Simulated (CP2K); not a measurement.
**C3H5I (SMILES C=C(C)I), step by step**

We compute a geometry optimisation (MNDO), then a structure relaxation (MNDO), then a structure relaxation (MNDO), then a structure relaxation (MNDO), then a structure relaxation (MNDO), then a geometry optimisation (MNDO) of C3H5I. 

The calculation is run with CP2K 2026.2.

3 further runs of the same task are left out: 1 that didn't finish, 2 set aside as unsound or not needed.

## (1) The system as given

The species is C3H5I (9 atoms), meant as a singlet with charge 0. As SMILES, `C=C(C)I`. One bond was lengthened or shortened from a relaxed shape. The run starts from this shape.

Bond lengths: C1–C2 1.317 Å, C2–C3 1.487 Å, C2–I4 2.133 Å, C1–H5 1.076 Å, C1–H6 1.078 Å, C3–H7 1.090 Å, C3–H8 1.090 Å, C3–H9 0.980 Å. Some angles: C1–C2–C3 126.2°, C1–C2–I4 119.7°, C3–C2–I4 114.0°, C2–C1–H5 123.1°, C2–C1–H6 120.3°, C2–C3–H7 110.5°, C2–C3–H8 110.5°, C2–C3–H9 110.3°, H5–C1–H6 116.5°, H7–C3–H8 107.6°.

## (2) A structure relaxation at MNDO (held atoms (9, 3), held value 0.9798 angstrom, restraint k 0.5 a.u.) (run 1)

Contents of calc.inp:

```
&FORCE_EVAL
    METHOD Quickstep
    &DFT
        &QS
            METHOD MNDO
            EPS_DEFAULT 1.0E-10
            &SE
                &COULOMB
                    CUTOFF [angstrom] 50
                    RC_RANGE [angstrom] 0
                &END
                &EXCHANGE
                    CUTOFF [angstrom] 50
                    RC_RANGE [angstrom] 0
                &END
            &END
        &END
        ! isolated system
        &POISSON
            PERIODIC NONE
            POISSON_SOLVER ANALYTIC
        &END
        &SCF
            SCF_GUESS ATOMIC
            EPS_SCF 1.0E-06
            MAX_SCF 100
            ADDED_MOS 2
            &DIAGONALIZATION
                ALGORITHM STANDARD
            &END
            &MIXING
                METHOD DIRECT_P_MIXING
                ALPHA 0.4
            &END
        &END
        &PRINT
            &MOMENTS
                PERIODIC F
                REFERENCE COM
                MAX_MOMENT 1
            &END
            &MULLIKEN OFF
            &END
            &HIRSHFELD OFF
            &END
        &END
    &END
    ! atoms, cell and kinds
    &SUBSYS
        ! vacuum box
        &CELL
            ABC 18.2 19.4 19.3
            PERIODIC NONE
        &END
        &COORD
            C     -0.094828     1.380671    -0.389770
            C     -0.160768     0.068071    -0.303400
            C      0.371432    -0.767679     0.804770
            I     -1.100898    -1.049029    -1.858870
            H     -0.498678     1.936471    -1.217380
            H      0.379002     1.954691     0.390530
            H     -0.428478    -1.348149     1.264090
            H      1.115742    -1.470329     0.429350
            H      0.786060    -0.200880     1.488020
        &END
        &TOPOLOGY
            &CENTER_COORDINATES
            &END
        &END
        &COLVAR
            &DISTANCE
                ATOMS 9 3
            &END
        &END
    &END
&END

! ionic moves
&MOTION
    &GEO_OPT
        OPTIMIZER BFGS
        MAX_ITER 100
        MAX_FORCE 0.001
        RMS_FORCE 6.7E-04
    &END
    &CONSTRAINT
        &COLLECTIVE
            COLVAR 1
            INTERMOLECULAR T
            TARGET [angstrom] 0.9798
            &RESTRAINT
                K 0.5
            &END
        &END
    &END
    ! extra output
    &PRINT
        &TRAJECTORY
            &EACH
                GEO_OPT 1
            &END
        &END
        &FORCES ON
            &EACH
                GEO_OPT 1
            &END
        &END
        &RESTART OFF
        &END
        &RESTART_HISTORY OFF
        &END
    &END
&END

&GLOBAL
    PROJECT calc
    RUN_TYPE GEO_OPT
    PRINT_LEVEL LOW
&END
```

The run is started by

```
$ OMP_NUM_THREADS=1 cp2k.psmp calc.inp > calc.out
```

What it wrote:

```text
CP2K| version string:                                       CP2K version 2026.2
[...]
 GLOBAL| Method name                                                        CP2K
[...]
 GLOBAL| Run type                                                        GEO_OPT
[...]
                             - Atoms:                                          9
[...]
                             - Spherical basis functions:                     21
[...]
 Number of electrons:                                                         24
[...]
     1 P_Mix/Diag. 0.40E+00    0.0     0.81175067       -23.1845382483 -2.32E+01
[...]
  *** SCF run converged in    18 steps ***
[...]
 ENERGY| Total FORCE_EVAL ( QS ) energy [hartree]            -29.210636588119229
[...]
 OPT| Step number                                                              0
[...]
 OPT| Total energy [hartree]                                      -29.2106365881
[...]
 OPT| Step number                                                              7
[...]
 OPT| Total energy [hartree]                                      -29.2268209152
[...]
     7 DIIS/Diag.  0.16E-06    0.0     0.00000038       -29.2297430556 -1.95E-11
  *** SCF run converged in     7 steps ***
  Core-core repulsion energy [eV]:                           1393.14503671678222
  Core Hamiltonian energy [eV]:                             -1252.18774983260641
  Two-electron integral energy [eV]:                        -1872.67809039580425
  Electronic energy [eV]:                                   -2188.52679503050831
  Total energy [eV]:                                         -795.38175831372632
  Atomic reference energy [eV]:                               796.26640346958425
  Heat of formation [kcal/mol]:                                20.40040354724148
[...]
 ENERGY| Total FORCE_EVAL ( QS ) energy [hartree]            -29.226821159190163
[...]
```

It took 0.73 s on 1 thread of Arm Neoverse N1, shared host; peak memory 0.14 GiB.

Step by step:

```
step  energy from the first frame kept (eV)
   1                                 0.0000
   2                                -0.3557
   3                                -0.3586
   4                                -0.3591
   5                                -0.3593
   6                                -0.3594
   7                                -0.3594
   8                                -0.3594
   9                                -0.3594
```

After the run. Bond lengths: C1–C2 1.344 Å, C2–C3 1.507 Å, C2–I4 1.983 Å, C1–H5 1.090 Å, C1–H6 1.090 Å, C3–H7 1.114 Å, C3–H8 1.114 Å, C3–H9 1.020 Å. Some angles: C1–C2–C3 122.9°, C1–C2–I4 121.1°, C3–C2–I4 116.0°, C2–C1–H5 123.5°, C2–C1–H6 123.6°, C2–C3–H7 109.9°, C2–C3–H8 109.9°, C2–C3–H9 113.1°, H5–C1–H6 112.9°, H7–C3–H8 107.2°.

## (3) A structure relaxation at MNDO (held atoms (9, 3), held value 1.0342 angstrom, restraint k 0.5 a.u.) (run 2)

Contents of job.inp:

```
&GLOBAL
   PROJECT_NAME job
   RUN_TYPE GEO_OPT
   PRINT_LEVEL LOW
&END GLOBAL

&MOTION
   &GEO_OPT
      OPTIMIZER BFGS
      MAX_ITER 100
      MAX_FORCE 0.001
      RMS_FORCE 6.7E-04
   &END GEO_OPT
   &CONSTRAINT
      &COLLECTIVE
         COLVAR 1
         INTERMOLECULAR T
         TARGET [angstrom] 1.0342
         &RESTRAINT
            K 0.5
         &END RESTRAINT
      &END COLLECTIVE
   &END CONSTRAINT
   &PRINT
      &TRAJECTORY
         &EACH
            GEO_OPT 1
         &END EACH
      &END TRAJECTORY
      &FORCES ON
         &EACH
            GEO_OPT 1
         &END EACH
      &END FORCES
      &RESTART OFF
      &END RESTART
      &RESTART_HISTORY OFF
      &END RESTART_HISTORY
   &END PRINT
&END MOTION

&FORCE_EVAL
   METHOD QUICKSTEP
   &DFT
      &QS
         METHOD MNDO
         EPS_DEFAULT 1.0E-10
         &SE
            &COULOMB
               CUTOFF [angstrom] 50
               RC_RANGE [angstrom] 0
            &END COULOMB
            &EXCHANGE
               CUTOFF [angstrom] 50
               RC_RANGE [angstrom] 0
            &END EXCHANGE
         &END SE
      &END QS
      &POISSON
         PERIODIC NONE
         POISSON_SOLVER ANALYTIC
      &END POISSON
      &SCF
         SCF_GUESS ATOMIC
         EPS_SCF 1.0E-06
         MAX_SCF 100
         ADDED_MOS 2
         &DIAGONALIZATION
            ALGORITHM STANDARD
         &END DIAGONALIZATION
         &MIXING
            METHOD DIRECT_P_MIXING
            ALPHA 0.4
         &END MIXING
      &END SCF
      &PRINT
         &MOMENTS
            PERIODIC F
            REFERENCE COM
            MAX_MOMENT 1
         &END MOMENTS
         &MULLIKEN OFF
         &END MULLIKEN
         &HIRSHFELD OFF
         &END HIRSHFELD
      &END PRINT
   &END DFT
   &SUBSYS
      &CELL
         ABC 18.2 19.4 19.4
         PERIODIC NONE
      &END CELL
      &COORD
         C     -0.117849     1.349201    -0.427705
         C     -0.183789     0.036601    -0.341335
         C      0.348411    -0.799149     0.766835
         I     -1.123919    -1.080499    -1.896805
         H     -0.521699     1.905001    -1.255315
         H      0.355981     1.923221     0.352595
         H     -0.451499    -1.379619     1.226155
         H      1.092721    -1.501799     0.391415
         H      0.786060    -0.200880     1.488020
      &END COORD
      &TOPOLOGY
         &CENTER_COORDINATES
         &END CENTER_COORDINATES
      &END TOPOLOGY
      &COLVAR
         &DISTANCE
            ATOMS 9 3
         &END DISTANCE
      &END COLVAR
   &END SUBSYS
&END FORCE_EVAL
```

The run is started by

```
$ OMP_NUM_THREADS=1 cp2k.psmp -i job.inp > job.out 2>&1
```

What it wrote:

```text
CP2K| version string:                                       CP2K version 2026.2
[...]
 GLOBAL| Method name                                                        CP2K
[...]
 GLOBAL| Run type                                                        GEO_OPT
[...]
                             - Atoms:                                          9
[...]
                             - Spherical basis functions:                     21
[...]
 Number of electrons:                                                         24
[...]
     1 P_Mix/Diag. 0.40E+00    0.0     0.81157954       -23.2220736740 -2.32E+01
[...]
  *** SCF run converged in    18 steps ***
[...]
 ENERGY| Total FORCE_EVAL ( QS ) energy [hartree]            -29.220361717229519
[...]
 OPT| Step number                                                              0
[...]
 OPT| Total energy [hartree]                                      -29.2203617172
[...]
 OPT| Step number                                                              5
[...]
 OPT| Total energy [hartree]                                      -29.2328869229
[...]
     7 DIIS/Diag.  0.31E-06    0.0     0.00000076       -29.2337762649 -5.62E-09
  *** SCF run converged in     7 steps ***
  Core-core repulsion energy [eV]:                           1391.61163672494126
  Core Hamiltonian energy [eV]:                             -1251.86946430772900
  Two-electron integral energy [eV]:                        -1870.46735987812144
  Electronic energy [eV]:                                   -2187.10314424678973
  Total energy [eV]:                                         -795.49150752184835
  Atomic reference energy [eV]:                               796.26640346958425
  Heat of formation [kcal/mol]:                                17.86952648330867
[...]
 ENERGY| Total FORCE_EVAL ( QS ) energy [hartree]            -29.232889347379373
[...]
```

Run time: 0.69 s. Hardware: 1 thread of Arm Neoverse N1, shared host; peak memory 0.14 GiB.

Steps, from the record of the run:

```
step  energy from the first frame kept (eV)
   1                                 0.0000
   2                                -0.1844
   3                                -0.1893
   4                                -0.1926
   5                                -0.1929
   6                                -0.1930
   7                                -0.1930
```

After the run. Bond lengths: C1–C2 1.344 Å, C2–C3 1.505 Å, C2–I4 1.983 Å, C1–H5 1.090 Å, C1–H6 1.091 Å, C3–H7 1.112 Å, C3–H8 1.112 Å, C3–H9 1.056 Å. Some angles: C1–C2–C3 122.8°, C1–C2–I4 121.2°, C3–C2–I4 116.0°, C2–C1–H5 123.6°, C2–C1–H6 123.5°, C2–C3–H7 110.3°, C2–C3–H8 110.3°, C2–C3–H9 112.8°, H5–C1–H6 112.9°, H7–C3–H8 107.6°.

## (4) A structure relaxation at MNDO (held atoms (9, 3), held value 1.0887 angstrom, restraint k 0.5 a.u.) (run 3)

Contents of calc.inp:

```
&global
 project_name calc
 run_type GEO_OPT
 print_level LOW
&end global

&force_eval
 method Quickstep
 &dft
  ! Quickstep
  &qs
   method MNDO
   eps_default 1.0E-10
   &se
    &coulomb
     cutoff [angstrom] 50
     rc_range [angstrom] 0
    &end coulomb
    &exchange
     cutoff [angstrom] 50
     rc_range [angstrom] 0
    &end exchange
   &end se
  &end qs
  &poisson
   periodic NONE
   poisson_solver ANALYTIC
  &end poisson
  &scf
   scf_guess ATOMIC
   eps_scf 1.0E-06
   max_scf 100
   added_mos 2
   &diagonalization
    algorithm STANDARD
   &end diagonalization
   &mixing
    method DIRECT_P_MIXING
    alpha 0.4
   &end mixing
  &end scf
  &print
   &moments
    periodic F
    reference COM
    max_moment 1
   &end moments
   &mulliken OFF
   &end mulliken
   &hirshfeld OFF
   &end hirshfeld
  &end print
 &end dft
 ! atoms, cell and kinds
 &subsys
  &cell
   abc 18.2 19.4 19.4
   periodic NONE
  &end cell
  &coord
   C     -0.140912     1.317674    -0.465710
   C     -0.206852     0.005074    -0.379340
   C      0.325348    -0.830676     0.728830
   I     -1.146982    -1.112026    -1.934810
   H     -0.544762     1.873474    -1.293320
   H      0.332918     1.891694     0.314590
   H     -0.474562    -1.411146     1.188150
   H      1.069658    -1.533326     0.353410
   H      0.786060    -0.200880     1.488020
  &end coord
  &topology
   &center_coordinates
   &end center_coordinates
  &end topology
  &colvar
   &distance
    atoms 9 3
   &end distance
  &end colvar
 &end subsys
&end force_eval

! ionic moves
&motion
 &geo_opt
  optimizer BFGS
  max_iter 100
  max_force 0.001
  rms_force 6.7E-04
 &end geo_opt
 &constraint
  &collective
   colvar 1
   intermolecular T
   target [angstrom] 1.0887
   &restraint
    k 0.5
   &end restraint
  &end collective
 &end constraint
 ! extra output
 &print
  &trajectory
   &each
    geo_opt 1
   &end each
  &end trajectory
  &forces ON
   &each
    geo_opt 1
   &end each
  &end forces
  &restart OFF
  &end restart
  &restart_history OFF
  &end restart_history
 &end print
&end motion
```

The run is started by

```
$ OMP_NUM_THREADS=1 cp2k.psmp calc.inp > calc.out
```

What it wrote:

```text
CP2K| version string:                                       CP2K version 2026.2
[...]
 GLOBAL| Method name                                                        CP2K
[...]
 GLOBAL| Run type                                                        GEO_OPT
[...]
                             - Atoms:                                          9
[...]
                             - Spherical basis functions:                     21
[...]
 Number of electrons:                                                         24
[...]
     1 P_Mix/Diag. 0.40E+00    0.0     0.81140148       -23.2542142568 -2.33E+01
[...]
  *** SCF run converged in    18 steps ***
[...]
 ENERGY| Total FORCE_EVAL ( QS ) energy [hartree]            -29.224553406737613
[...]
 OPT| Step number                                                              0
[...]
 OPT| Total energy [hartree]                                      -29.2245534067
[...]
 OPT| Step number                                                              5
[...]
 OPT| Total energy [hartree]                                      -29.2356030785
[...]
     8 DIIS/Diag.  0.21E-06    0.0     0.00000055       -29.2356671849 -2.81E-12
  *** SCF run converged in     8 steps ***
  Core-core repulsion energy [eV]:                           1390.11539290182418
  Core Hamiltonian energy [eV]:                             -1251.53556096098805
  Two-electron integral energy [eV]:                        -1868.24558802210549
  Electronic energy [eV]:                                   -2185.65835497204080
  Total energy [eV]:                                         -795.54296207021662
  Atomic reference energy [eV]:                               796.26640346958425
  Heat of formation [kcal/mol]:                                16.68295631548110
[...]
 ENERGY| Total FORCE_EVAL ( QS ) energy [hartree]            -29.235604708973074
[...]
```

It took 0.71 s on 1 thread of Arm Neoverse N1, shared host; peak memory 0.14 GiB.

Step by step:

```
step  energy from the first frame kept (eV)
   1                                 0.0000
   2                                -0.0882
   3                                -0.0935
   4                                -0.0974
   5                                -0.0983
   6                                -0.0983
   7                                -0.0983
```

After the run. Bond lengths: C1–C2 1.344 Å, C2–C3 1.503 Å, C2–I4 1.983 Å, C1–H5 1.090 Å, C1–H6 1.091 Å, C3–H7 1.111 Å, C3–H8 1.111 Å, C3–H9 1.095 Å. Some angles: C1–C2–C3 122.9°, C1–C2–I4 121.2°, C3–C2–I4 115.9°, C2–C1–H5 123.6°, C2–C1–H6 123.5°, C2–C3–H7 110.7°, C2–C3–H8 110.7°, C2–C3–H9 112.5°, H5–C1–H6 112.9°, H7–C3–H8 108.0°.

## (5) A geometry optimisation at MNDO (held atoms (9, 3), held value 1.1431 angstrom, restraint k 0.5 a.u.) (run 4)

Contents of job.inp:

```
&GLOBAL
  PROJECT_NAME job
  RUN_TYPE GEO_OPT
  PRINT_LEVEL LOW
&END GLOBAL

&FORCE_EVAL
  METHOD QUICKSTEP
  &DFT
    CHARGE 0
    MULTIPLICITY 1
    &QS
      METHOD MNDO
      EPS_DEFAULT 1.0E-10
      &SE
        &COULOMB
          CUTOFF [angstrom] 50
          RC_RANGE [angstrom] 0
        &END COULOMB
        &EXCHANGE
          CUTOFF [angstrom] 50
          RC_RANGE [angstrom] 0
        &END EXCHANGE
      &END SE
    &END QS
    ! no periodic images
    &POISSON
      PERIODIC NONE
      POISSON_SOLVER ANALYTIC
    &END POISSON
    &SCF
      SCF_GUESS ATOMIC
      EPS_SCF 1.0E-06
      MAX_SCF 100
      ADDED_MOS 2
      &DIAGONALIZATION
        ALGORITHM STANDARD
      &END DIAGONALIZATION
      &MIXING
        METHOD DIRECT_P_MIXING
        ALPHA 0.4
      &END MIXING
    &END SCF
    ! extra output
    &PRINT
      &MOMENTS
        PERIODIC F
        REFERENCE COM
        MAX_MOMENT 1
      &END MOMENTS
      &MULLIKEN OFF
      &END MULLIKEN
      &HIRSHFELD OFF
      &END HIRSHFELD
    &END PRINT
  &END DFT
  ! structure
  &SUBSYS
    ! vacuum box
    &CELL
      ABC [angstrom] 18.2 19.4 19.5
      PERIODIC NONE
    &END CELL
    &COORD
      C     -0.163933     1.286204    -0.503645
      C     -0.229873    -0.026396    -0.417275
      C      0.302327    -0.862146     0.690895
      I     -1.170003    -1.143496    -1.972745
      H     -0.567783     1.842004    -1.331255
      H      0.309897     1.860224     0.276655
      H     -0.497583    -1.442616     1.150215
      H      1.046637    -1.564796     0.315475
      H      0.786060    -0.200880     1.488020
    &END COORD
    &TOPOLOGY
      &CENTER_COORDINATES
      &END CENTER_COORDINATES
    &END TOPOLOGY
    &COLVAR
      &DISTANCE
        ATOMS 9 3
      &END DISTANCE
    &END COLVAR
  &END SUBSYS
&END FORCE_EVAL

! ionic moves
&MOTION
  &GEO_OPT
    OPTIMIZER BFGS
    MAX_ITER 100
    MAX_FORCE 0.001
    RMS_FORCE 6.7E-04
  &END GEO_OPT
  &CONSTRAINT
    &COLLECTIVE
      COLVAR 1
      INTERMOLECULAR T
      TARGET [angstrom] 1.1431
      &RESTRAINT
        K 0.5
      &END RESTRAINT
    &END COLLECTIVE
  &END CONSTRAINT
  &PRINT
    &TRAJECTORY
      &EACH
        GEO_OPT 1
      &END EACH
    &END TRAJECTORY
    &FORCES ON
      &EACH
        GEO_OPT 1
      &END EACH
    &END FORCES
    &RESTART OFF
    &END RESTART
    &RESTART_HISTORY OFF
    &END RESTART_HISTORY
  &END PRINT
&END MOTION
```

The run is started by

```
$ OMP_NUM_THREADS=1 cp2k.psmp -i job.inp > job.out 2>&1
```

What it wrote:

```text
CP2K| version string:                                       CP2K version 2026.2
[...]
 GLOBAL| Method name                                                        CP2K
[...]
 GLOBAL| Run type                                                        GEO_OPT
[...]
                             - Atoms:                                          9
[...]
                             - Spherical basis functions:                     21
[...]
 Number of electrons:                                                         24
[...]
     1 P_Mix/Diag. 0.40E+00    0.0     0.81121673       -23.2816228651 -2.33E+01
[...]
  *** SCF run converged in    18 steps ***
[...]
 ENERGY| Total FORCE_EVAL ( QS ) energy [hartree]            -29.224261375285241
[...]
 OPT| Step number                                                              0
[...]
 OPT| Total energy [hartree]                                      -29.2242613753
[...]
 OPT| Step number                                                              5
[...]
 OPT| Total energy [hartree]                                      -29.2352974301
[...]
     8 DIIS/Diag.  0.28E-06    0.0     0.00000060       -29.2354350230 -3.40E-12
  *** SCF run converged in     8 steps ***
  Core-core repulsion energy [eV]:                           1388.58113351982183
  Core Hamiltonian energy [eV]:                             -1251.17883965951637
  Two-electron integral energy [eV]:                        -1865.87787696921509
  Electronic energy [eV]:                                   -2184.11777814412380
  Total energy [eV]:                                         -795.53664462430197
  Atomic reference energy [eV]:                               796.26640346958425
  Heat of formation [kcal/mol]:                                16.82864009071314
[...]
 ENERGY| Total FORCE_EVAL ( QS ) energy [hartree]            -29.235298546389366
[...]
```

Wall time 0.71 s (1 thread of Arm Neoverse N1, shared host); peak memory 0.14 GiB.

Steps, from the record of the run:

```
step  energy from the first frame kept (eV)
   1                                 0.0000
   2                                -0.0884
   3                                -0.0898
   4                                -0.1011
   5                                -0.1016
   6                                -0.1016
   7                                -0.1016
```

After the run. Bond lengths: C1–C2 1.344 Å, C2–C3 1.501 Å, C2–I4 1.984 Å, C1–H5 1.090 Å, C1–H6 1.091 Å, C3–H7 1.109 Å, C3–H8 1.109 Å, C3–H9 1.134 Å. Some angles: C1–C2–C3 123.1°, C1–C2–I4 121.2°, C3–C2–I4 115.8°, C2–C1–H5 123.6°, C2–C1–H6 123.5°, C2–C3–H7 111.1°, C2–C3–H8 111.0°, C2–C3–H9 112.2°, H5–C1–H6 112.9°, H7–C3–H8 108.4°.

(Continued in part 2 of 2.)
